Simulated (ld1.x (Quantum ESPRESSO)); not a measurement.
**Pseudopotential generation for O: TM, PBEsol**

Task: generate the file, and judge it by its errors in other configurations, its logarithmic derivatives, its ghosts and its cutoff.

Method: ld1.x (Quantum ESPRESSO) 7.5, PBEsol, scalar-relativistic.

### Step 1. Starting point

The settings as typed:

| Quantity | Value |
| --- | --- |
| element | oxygen (O, Z = 8) |
| type | norm-conserving Troullier–Martins (Kleinman–Bylander form) |
| frozen core | [He] |
| valence charge | 6 |
| reference configuration | 2s2 2p4 |
| partial waves | 2s (bound): rc 0.70 bohr; 3d channel at 0.25 Ry: rc 2.05 bohr; 2p (bound): rc 2.15 bohr |
| local potential | the p channel |
| core correction | Bessel-smoothed model core inside 0.55 bohr |

The outer shells as boxes (Hund's rule for the drawing; the calculation is spin-unpolarised):

```
[He] core
2s [↑↓]
2p [↑↓][↑ ][↑ ]
```

The nodes and maxima of the atom's own shells, from an earlier all-electron run, set the scale for the radii.

All-electron outer shells of the reference configuration (PBEsol, scalar-relativistic, ld1.x):

```tsv
shell	level (eV)	outermost node (bohr)	outermost maximum (bohr)
1s	-512.77	–	0.13
2s	-23.81	0.28	0.87
2p	-8.97	–	0.82
```

### Step 2. The generation run

O.in

```
 &input
   title='O', zed=8., rel=1, dft='PBESOL', iswitch=3,
   config='[He] 2s2 2p4 3d-2',
   nld=3, rlderiv=2.35, eminld=-4.0, emaxld=5.0, deld=0.02
 /
 &inputp
   pseudotype=2, tm=.true., lloc=1,
   nlcc=.true., new_core_ps=.true., rcore=0.55,
   file_pseudopw='O.UPF', file_wfcaegen='ae.wfc', file_wfcncgen='nc.wfc', file_beta='beta', file_chi='chi'
 /
3
2S  1  0   2.00   0.00  0.70  0.70  0.0
3D  3  2  -2.00   0.25  2.05  2.05  0.0
2P  2  1   4.00   0.00  2.15  2.15  0.0
 &test
   configts(1)='2s2 2p4'
 /
```

The run is started by

```
$ ld1.x < O.in > O.out
```

Output in O.out (without the banner and most projector matrices):

```text
     Program LD1 v.7.5
     --------------------------- All-electron run ----------------------------

     O
     scalar relativistic calculation

     atomic number is  8.00
     dft =PBESOL   lsd =0 sic =0 latt =0  beta=0.20 tr2=1.0E-14
     Exchange-correlation= PBESOL
                           (   1   4  10   8   0   0   0)
     mesh =1095 r(mesh) =  99.04343 a.u. xmin = -7.00 dx = 0.01250
     1 Ry =  13.60569312 eV, c = 137.03599908

     n l     nl                  e(Ry)          e(Ha)          e(eV)
     1 0     1S 1( 2.00)       -37.6881       -18.8440      -512.7722
     2 0     2S 1( 2.00)        -1.7499        -0.8749       -23.8085
     2 1     2P 1( 4.00)        -0.6596        -0.3298        -8.9741

     final scf error:  7.2E-15 reached in  21 iterations

     Etot =    -149.497955 Ry,     -74.748978 Ha,   -2034.023303 eV

     Ekin =     149.220136 Ry,      74.610068 Ha,    2030.243383 eV
     Encl =    -355.466522 Ry,    -177.733261 Ha,   -4836.368412 eV
     Eh   =      72.766102 Ry,      36.383051 Ha,     990.033250 eV
     Exc  =     -16.017671 Ry,      -8.008836 Ha,    -217.931523 eV

     normalization and overlap integrals

     s(1S/1S) =  1.000000  <r> =   0.1999  <r2> =    0.0540  r(max) =   0.1298
     s(2S/2S) =  1.000000  <r> =   1.1424  <r2> =    1.5888  r(max) =   0.8677
     s(2P/2P) =  1.000000  <r> =   1.2653  <r2> =    2.1329  r(max) =   0.8151

     ------------------------ End of All-electron run ------------------------

     --------------------- Generating NC pseudopotential ---------------------

      Generating local pot.: lloc=1, matching radius rcloc =   2.1500

      Computing core charge for nlcc:

       r > 0.55 : true rho core
      Core charge pseudized with two Bessel functions
      Integrated core pseudo-charge :   0.51

      Wfc   2S  rcut= 0.702  Using Troullier-Martins method

      Wfc   3D  rcut= 2.056  Using Troullier-Martins method

     ------------------- End of pseudopotential generation -------------------

     [... the all-electron block is printed once more ...]


     Computing logarithmic derivative in   2.34393
     Computing logarithmic derivative in   2.34393
     Computing the partial wave expansion
     R is outside the sphere for l=    0 j= 0.00
       no projector for channel:   1
     R is outside the sphere for l=    2 j= 0.00

     ---------------------- Testing the pseudopotential ----------------------

     O
     scalar relativistic calculation

     atomic number is  8.00   valence charge is  6.00
     dft =PBESOL   lsd =0 sic =0 latt =0  beta=0.20 tr2=1.0E-14
     mesh =1095 r(mesh) =  99.04343 xmin = -7.00 dx = 0.01250

     n l     nl             e AE (Ry)        e PS (Ry)    De AE-PS (Ry)
     1 0     2S   1( 2.00)       -1.74989       -1.74992        0.00003
     2 1     2P   1( 4.00)       -0.65958       -0.65958        0.00000

     eps = 2.6E-15  iter = 12

     Etot =    -149.497955 Ry,     -74.748978 Ha,   -2034.023303 eV
     Etotps =   -31.463478 Ry,     -15.731739 Ha,    -428.082421 eV

     Ekin =      18.201906 Ry,       9.100953 Ha,     247.649551 eV
     Encl =     -72.251529 Ry,     -36.125764 Ha,    -983.032127 eV
     Ehrt =      26.232933 Ry,      13.116466 Ha,     356.917231 eV
     Ecxc =      -7.288890 Ry,      -3.644445 Ha,     -99.170398 eV
     (Ecc =      -0.924721 Ry,      -0.462360 Ha,     -12.581466 eV)
     Epseu=       3.642102 Ry,       1.821051 Ha,      49.553323 eV

     ---------------------- End of pseudopotential test ----------------------
```

Wall time 0.81 s (1 thread of Neoverse-V1, shared host). This counts the later configuration tests of the new file too.

Partial waves on a coarse radial grid (AE all-electron, PS pseudo):

```csv
r (bohr),2p AE,2p PS
0.108,0.1168,0.0328
0.215,0.3188,0.1250
0.322,0.5066,0.2632
0.430,0.6531,0.4284
0.538,0.7541,0.5954
0.645,0.8137,0.7400
0.752,0.8409,0.8471
0.860,0.8437,0.9091
0.968,0.8288,0.9255
1.075,0.8021,0.9049
1.182,0.7678,0.8590
1.290,0.7286,0.7989
1.398,0.6869,0.7346
1.505,0.6448,0.6732
1.612,0.6029,0.6174
1.720,0.5616,0.5675
1.828,0.5218,0.5236
1.935,0.4841,0.4844
2.042,0.4484,0.4484
2.150,0.4144,0.4144
2.258,0.3825,0.3825
2.365,0.3530,0.3530
2.472,0.3255,0.3255
2.580,0.2997,0.2997
2.688,0.2758,0.2758
2.795,0.2539,0.2539
```

### Step 3. Configuration tests

O.test.in

```
 &input
   title='O', zed=8., rel=1, dft='PBESOL', iswitch=2,
   config='[He] 2s2 2p4 3d-2'
 /
 &test
   file_pseudo='O.UPF', nconf=8,
   configts(1)='2s2 2p4',
   configts(2)='2s2 2p3',
   configts(3)='2s2 2p2',
   configts(4)='2s2 2p1',
   configts(5)='2s2 2p4.3',
   configts(6)='2s2 2p3.5',
   configts(7)='2s2 2p0',
   configts(8)='2s1 2p4'
 /
```

The run is started by

```
$ ld1.x < O.test.in > O.test.out
```

O.test.out, the pseudopotential blocks, each with the warnings that came before it:

```text
     ---------------------- Testing the pseudopotential ----------------------

     O
     scalar relativistic calculation

     atomic number is  8.00   valence charge is  6.00
     dft =PBESOL   lsd =0 sic =0 latt =0  beta=0.20 tr2=1.0E-14
     mesh =1095 r(mesh) =  99.04343 xmin = -7.00 dx = 0.01250

     n l     nl             e AE (Ry)        e PS (Ry)    De AE-PS (Ry)
     1 0     2S   1( 2.00)       -1.74989       -1.74992        0.00003
     2 1     2P   1( 4.00)       -0.65958       -0.65958        0.00000

     eps = 2.5E-15  iter = 12

     Etot =    -149.497955 Ry,     -74.748978 Ha,   -2034.023303 eV
     Etotps =   -31.463478 Ry,     -15.731739 Ha,    -428.082420 eV

     Ekin =      18.201906 Ry,       9.100953 Ha,     247.649551 eV
     Encl =     -72.251529 Ry,     -36.125764 Ha,    -983.032127 eV
     Ehrt =      26.232933 Ry,      13.116466 Ha,     356.917231 eV
     Ecxc =      -7.288890 Ry,      -3.644445 Ha,     -99.170398 eV
     (Ecc =      -0.924721 Ry,      -0.462360 Ha,     -12.581466 eV)
     Epseu=       3.642102 Ry,       1.821051 Ha,      49.553323 eV

     ---------------------- End of pseudopotential test ----------------------

     Warning: n=1, l=0 expected 0 nodes, found 1
     ---------------------- Testing the pseudopotential ----------------------

     O
     [...]
     n l     nl             e AE (Ry)        e PS (Ry)    De AE-PS (Ry)
     1 0     2S   1( 2.00)       -2.90197       -2.91170        0.00973  !
     2 1     2P   1( 3.00)       -1.79058       -1.77941       -0.01117  !

     eps = 6.9E-15  iter =  9

     Etot =    -148.295550 Ry,     -74.147775 Ha,   -2017.663744 eV
     Etotps =   -30.263365 Ry,     -15.131682 Ha,    -411.754050 eV
     dEtot_ae =       1.202405 Ry
     dEtot_ps =       1.200113 Ry,   Delta E=       0.002292 Ry

     [...]
     ---------------------- End of pseudopotential test ----------------------

     ---------------------- Testing the pseudopotential ----------------------

     O
     [...]
     n l     nl             e AE (Ry)        e PS (Ry)    De AE-PS (Ry)
     1 0     2S   1( 2.00)       -4.27257       -4.25876       -0.01382  !
     2 1     2P   1( 2.00)       -3.16857       -3.08812       -0.08045  !

     eps = 8.7E-15  iter =  9

     Etot =    -145.834981 Ry,     -72.917491 Ha,   -1984.186004 eV
     Etotps =   -27.842237 Ry,     -13.921118 Ha,    -378.812931 eV
     dEtot_ae =       3.662974 Ry
     dEtot_ps =       3.621241 Ry,   Delta E=       0.041733 Ry

     [...]
     ---------------------- End of pseudopotential test ----------------------

     ---------------------- Testing the pseudopotential ----------------------

     O
     [...]
     n l     nl             e AE (Ry)        e PS (Ry)    De AE-PS (Ry)
     1 0     2S   1( 2.00)       -5.82339       -5.73182       -0.09158  !
     2 1     2P   1( 1.00)       -4.75965       -4.52254       -0.23711  !

     eps = 3.6E-15  iter =  9

     Etot =    -141.887600 Ry,     -70.943800 Ha,   -1930.479141 eV
     Etotps =   -24.045354 Ry,     -12.022677 Ha,    -327.153709 eV
     dEtot_ae =       7.610356 Ry
     dEtot_ps =       7.418123 Ry,   Delta E=       0.192232 Ry

     [...]
     ---------------------- End of pseudopotential test ----------------------

     ---------------------- Testing the pseudopotential ----------------------

     O
     [...]
     n l     nl             e AE (Ry)        e PS (Ry)    De AE-PS (Ry)
     1 0     2S   1( 2.00)       -1.45769       -1.45307       -0.00461
     2 1     2P   1( 4.30)       -0.37777       -0.37600       -0.00177

     eps = 8.5E-15  iter = 14

     Etot =    -149.652787 Ry,     -74.826394 Ha,   -2036.129901 eV
     Etotps =   -31.618073 Ry,     -15.809036 Ha,    -430.185797 eV
     dEtot_ae =      -0.154832 Ry
     dEtot_ps =      -0.154595 Ry,   Delta E=      -0.000237 Ry

     [...]
     ---------------------- End of pseudopotential test ----------------------

     ---------------------- Testing the pseudopotential ----------------------

     O
     [...]
     n l     nl             e AE (Ry)        e PS (Ry)    De AE-PS (Ry)
     1 0     2S   1( 2.00)       -2.29511       -2.30234        0.00723  !
     2 1     2P   1( 3.50)       -1.19118       -1.19045       -0.00073

     eps = 6.1E-16  iter = 14

     Etot =    -149.038299 Ry,     -74.519149 Ha,   -2027.769359 eV
     Etotps =   -31.003690 Ry,     -15.501845 Ha,    -421.826687 eV
     dEtot_ae =       0.459656 Ry
     dEtot_ps =       0.459788 Ry,   Delta E=      -0.000131 Ry

     [...]
     ---------------------- End of pseudopotential test ----------------------

     ---------------------- Testing the pseudopotential ----------------------

     O
     [...]
     n l     nl             e AE (Ry)        e PS (Ry)    De AE-PS (Ry)
     1 0     2S   1( 2.00)       -7.52500       -7.28861       -0.23639  !
     2 1     2P   1( 0.00)       -6.53515       -6.03514       -0.50001  !

     eps = 4.5E-15  iter = 12

     Etot =    -136.254310 Ry,     -68.127155 Ha,   -1853.834330 eV
     Etotps =   -18.770881 Ry,      -9.385440 Ha,    -255.390845 eV
     dEtot_ae =      13.243645 Ry
     dEtot_ps =      12.692597 Ry,   Delta E=       0.551049 Ry

     [...]
     ---------------------- End of pseudopotential test ----------------------

     ---------------------- Testing the pseudopotential ----------------------

     O
     [...]
     n l     nl             e AE (Ry)        e PS (Ry)    De AE-PS (Ry)
     1 0     2S   1( 1.00)       -2.91279       -2.95560        0.04281  !
     2 1     2P   1( 4.00)       -1.79903       -1.81853        0.01950  !

     eps = 5.2E-16  iter = 14

     Etot =    -147.182954 Ry,     -73.591477 Ha,   -2002.526110 eV
     Etotps =   -29.128684 Ry,     -14.564342 Ha,    -396.315934 eV
     dEtot_ae =       2.315001 Ry
     dEtot_ps =       2.334794 Ry,   Delta E=      -0.019793 Ry

     [...]
     ---------------------- End of pseudopotential test ----------------------
```

Energies count from the reference configuration 2s2 2p4; the error is all-electron less pseudo. A star marks tests that logged a warning.

```csv
valence configuration,charge,ΔE all-electron (eV),error AE − PS (meV)
2s2 2p3 *,+1,16.360,+31
2s2 2p2,+2,49.837,+568
2s2 2p1,+3,103.544,+2615
2s2 2p4.3,-0.3,-2.107,-3.2
2s2 2p3.5,+0.5,6.254,-1.8
2s2 2p0,+4,180.189,+7497
2s1 2p4,+1,31.497,-269
```

### Step 4. Logarithmic derivatives

Taken from the files of the generation run. The phase is arctan(r·u′/u) with u = r·R, unwrapped, with energies in Ry. A pole is an energy at which the radial function vanishes at the test radius. The pseudo phase is shifted by a multiple of π to meet the all-electron one at the reference energy. Levels narrower than the energy grid can be missing from the poles. The last column is the largest difference on the grid between −1 and +1 Ry.

```tsv
channel	radius (bohr)	reference (Ry)	poles AE	poles PS	window around the reference with phases within 0.05 rad (Ry)	largest difference near zero (rad)
s	2.34	-1.75	-1.55	-1.54	below 0.2	0.118
p	2.34	-0.66	-0.37	-0.36	below 0.5	0.073
d	2.34	0.25	4.03	3.72	below 4.0	0.001
```

Phases (rad) along the scan:

```csv
E (Ry),s AE,s PS,p AE,p PS
-4.00,1.333,1.336,1.353,1.355
-3.52,1.309,1.313,1.337,1.340
-3.04,1.272,1.277,1.316,1.320
-2.56,1.198,1.206,1.288,1.294
-2.08,0.862,0.879,1.246,1.254
-1.60,-1.520,-1.517,1.169,1.181
-1.12,-1.751,-1.741,0.928,0.949
-0.64,-1.842,-1.825,-1.127,-1.127
-0.16,-1.928,-1.898,-1.693,-1.676
0.32,-2.045,-1.990,-1.843,-1.807
0.80,-2.252,-2.134,-1.979,-1.906
1.28,-2.702,-2.414,-2.193,-2.029
1.76,-3.525,-3.023,-2.671,-2.230
2.24,-4.111,-3.812,-3.582,-2.641
2.72,-4.372,-4.236,-4.171,-3.395
3.20,-4.504,-4.434,-4.414,-4.011
3.68,-4.583,-4.544,-4.537,-4.302
4.16,-4.638,-4.617,-4.612,-4.450
4.64,-4.680,-4.671,-4.665,-4.538
```

### Step 5. Plane-wave convergence, by spherical Bessel functions

A separate test, outside the generator: the pseudo-atom's Hamiltonian at the reference potential is diagonalised in spherical Bessel functions j_l(qr) that vanish at 20 bohr, with q² up to the cutoff.

All-electron valence levels (Ry): 2s -1.7499, 2p -0.6596. The lowest levels of each channel (Ry) by cutoff; the last column sums, over occupied levels, occupation times the distance from the level at 400 Ry. A positive value at high cutoff is not a bound level.

```csv
cutoff (Ry),s #1,d #1,p #1,f #1,Σ f·Δε (mRy)
8,-1.5801,0.0794,-0.0607,0.1207,2735.0
15,-1.6007,0.0794,-0.4345,0.1207,1198.6
25,-1.6245,0.0794,-0.6365,0.1207,343.0
35,-1.6729,0.0794,-0.6588,0.1207,157.1
50,-1.7248,0.0794,-0.6593,0.1207,51.1
70,-1.7438,0.0794,-0.6595,0.1207,12.5
80,-1.7455,0.0794,-0.6595,0.1207,8.8
100,-1.7462,0.0794,-0.6596,0.1207,7.4
120,-1.7465,0.0794,-0.6596,0.1207,6.7
180,-1.7493,0.0794,-0.6596,0.1207,1.2
200,-1.7496,0.0794,-0.6596,0.1207,0.5
260,-1.7498,0.0794,-0.6596,0.1207,0.2
400,-1.7499,0.0794,-0.6596,0.1207,0.0
```

The sum stays within 10 mRy from 80 Ry and within 1 mRy from 200 Ry. The sum leaves out empty levels, which can need more. Ghost test: no level below the all-electron spectrum of its channel (s, d, p, f tested).

### Step 6. Results

| quantity | value |
| --- | --- |
| cutoffs for 10 and 1 mRy, occupied levels | 80 Ry and 200 Ry |
| bound ghosts | none found |
| largest test error (AE − PS) | +7497 meV, for 2s2 2p0 |
| largest phase difference near zero energy, channels read | 0.118 rad |

In words: By total energies transferability is poor: the largest error is 7497 meV on 180.2 eV, for 2s2 2p0. That test lies far up in energy; among those under 40 eV, nearer to bonding, the largest error is 269 meV. It counts as hard, with 80 Ry needed at the looser tolerance. The slowest occupied level is 2s: taken alone it needs 180 Ry to come within 1 mRy, against 35 Ry for 2p. It is free of bound ghosts as far as tested. Near zero energy the largest phase difference among the channels read is 0.12 rad, in the s channel.
